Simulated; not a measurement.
Debugging a rigid scan of one bond length of CH5GaGe, SMILES [CH2]1[GaH][GeH2]1 (Python API).

`scan_ch5gage.py`
```python
import dft as az
import numpy as np

geometry_ang = [
    ("C", (-0.8756, 0.3711, -0.5944)),
    ("Ga", (1.0253, 1.4463, 0.2557)),
    ("Ge", (0.2388, -0.6254, 0.5044)),
    ("H", (-1.4227, -0.2552, -1.2712)),
    ("H", (-0.3275, 1.1113, -1.2434)),
    ("H", (0.5024, 0.8747, 1.4642)),
    ("H", (1.4356, -1.2176, -0.3483)),
    ("H", (-0.4843, -1.7624, 1.1772)),
]
geometry = az.Crystal.molecule()
for symbol, xyz in geometry_ang:
    geometry = geometry.atom(symbol, xyz)

symbols = [site.symbol for site in geometry.cartesian_sites]
start = np.array([site.position_ang for site in geometry.cartesian_sites])
axis = (start[6] - start[2]) / np.linalg.norm(start[6] - start[2])
moving = [6]
lengths, energies = [1.394, 1.458, 1.521, 1.584, 1.648, 1.711, 1.774, 1.87], []
for length in lengths:
    xyz = start.copy()
    xyz[moving] += (length - np.linalg.norm(start[6] - start[2])) * axis
    point = az.Crystal.molecule()
    for symbol, place in zip(symbols, xyz):
        point = point.atom(symbol, place.tolist())
    model = (
        point.calculation()
        .basis(gaussian="def2-SVPX")
        .functional("r2scan0")
    )
    rep = model.run(threads=1).report
    energies.append(rep["free_energy_ev"])
    print(f"r = {length:6.3f} A  E = {energies[-1]:.5f} eV  <S^2> = {abs(rep['mean_field']['state']['spin_squared']):.3f}")

fit = np.polynomial.Polynomial.fit(lengths, np.array(energies) - min(energies), 4).convert()
roots = [r.real for r in fit.deriv().roots() if abs(r.imag) < 1e-9 and fit.deriv(2)(r.real) > 0]
r_e = min(roots, key=lambda r: abs(r - lengths[int(np.argmin(energies))]))
print(f"minimum of the fit at {r_e:.4f} A, force constant {fit.deriv(2)(r_e):.2f} eV/A^2")
```

Running `python scan_ch5gage.py` prints:
```text
Traceback (most recent call last):
  File "scan_ch5gage.py", line 34, in <module>
    rep = model.run(threads=1).report
          ~~~~~~~~~^^^^^^^^^^^
  ...
dft.GaussianBasisError: pseudopotentials/gaussian/def2-svpx.bse can't be read: No such file or directory (os error 2)
```
(Library frames cut from the traceback.)

Why does it end like this?

The fault: the library has no basis set of that name. The change:

Script `scan_ch5gage.py`:
```python
import dft as az
import numpy as np

geometry_ang = [
    ("C", (-0.8756, 0.3711, -0.5944)),
    ("Ga", (1.0253, 1.4463, 0.2557)),
    ("Ge", (0.2388, -0.6254, 0.5044)),
    ("H", (-1.4227, -0.2552, -1.2712)),
    ("H", (-0.3275, 1.1113, -1.2434)),
    ("H", (0.5024, 0.8747, 1.4642)),
    ("H", (1.4356, -1.2176, -0.3483)),
    ("H", (-0.4843, -1.7624, 1.1772)),
]
geometry = az.Crystal.molecule()
for symbol, xyz in geometry_ang:
    geometry = geometry.atom(symbol, xyz)

symbols = [site.symbol for site in geometry.cartesian_sites]
start = np.array([site.position_ang for site in geometry.cartesian_sites])
axis = (start[6] - start[2]) / np.linalg.norm(start[6] - start[2])
moving = [6]
lengths, energies = [1.394, 1.458, 1.521, 1.584, 1.648, 1.711, 1.774, 1.87], []
for length in lengths:
    xyz = start.copy()
    xyz[moving] += (length - np.linalg.norm(start[6] - start[2])) * axis
    point = az.Crystal.molecule()
    for symbol, place in zip(symbols, xyz):
        point = point.atom(symbol, place.tolist())
    model = (
        point.calculation()
        .basis(gaussian="def2-SVP")
        .functional("r2scan0")
    )
    rep = model.run(threads=1).report
    energies.append(rep["free_energy_ev"])
    print(f"r = {length:6.3f} A  E = {energies[-1]:.5f} eV  <S^2> = {abs(rep['mean_field']['state']['spin_squared']):.3f}")

fit = np.polynomial.Polynomial.fit(lengths, np.array(energies) - min(energies), 4).convert()
roots = [r.real for r in fit.deriv().roots() if abs(r.imag) < 1e-9 and fit.deriv(2)(r.real) > 0]
r_e = min(roots, key=lambda r: abs(r - lengths[int(np.argmin(energies))]))
print(f"minimum of the fit at {r_e:.4f} A, force constant {fit.deriv(2)(r_e):.2f} eV/A^2")
```

The mended script runs so:

```console
$ python scan_ch5gage.py
r =  1.394 A  E = -109991.60229 eV  <S^2> = 0.000
r =  1.458 A  E = -109991.79567 eV  <S^2> = 0.000
r =  1.521 A  E = -109991.89291 eV  <S^2> = 0.000
r =  1.584 A  E = -109991.92065 eV  <S^2> = 0.000
r =  1.648 A  E = -109991.89590 eV  <S^2> = 0.000
r =  1.711 A  E = -109991.83338 eV  <S^2> = 0.000
r =  1.774 A  E = -109991.74368 eV  <S^2> = 0.000
r =  1.870 A  E = -109991.57261 eV  <S^2> = 0.000
minimum of the fit at 1.5828 A, force constant 13.14 eV/A^2
```

Total energies depend on the basis set; only differences at equal settings carry meaning. The rest of the molecule is held rigid at a force-field or estimated start geometry, and the basis set is modest; single-reference methods fail as a bond breaks. The orbitals are restricted, so S² is zero by construction. It ran for 64 s on 1 thread of Arm Neoverse V2, with other jobs on the host, peak memory 0.32 GiB.
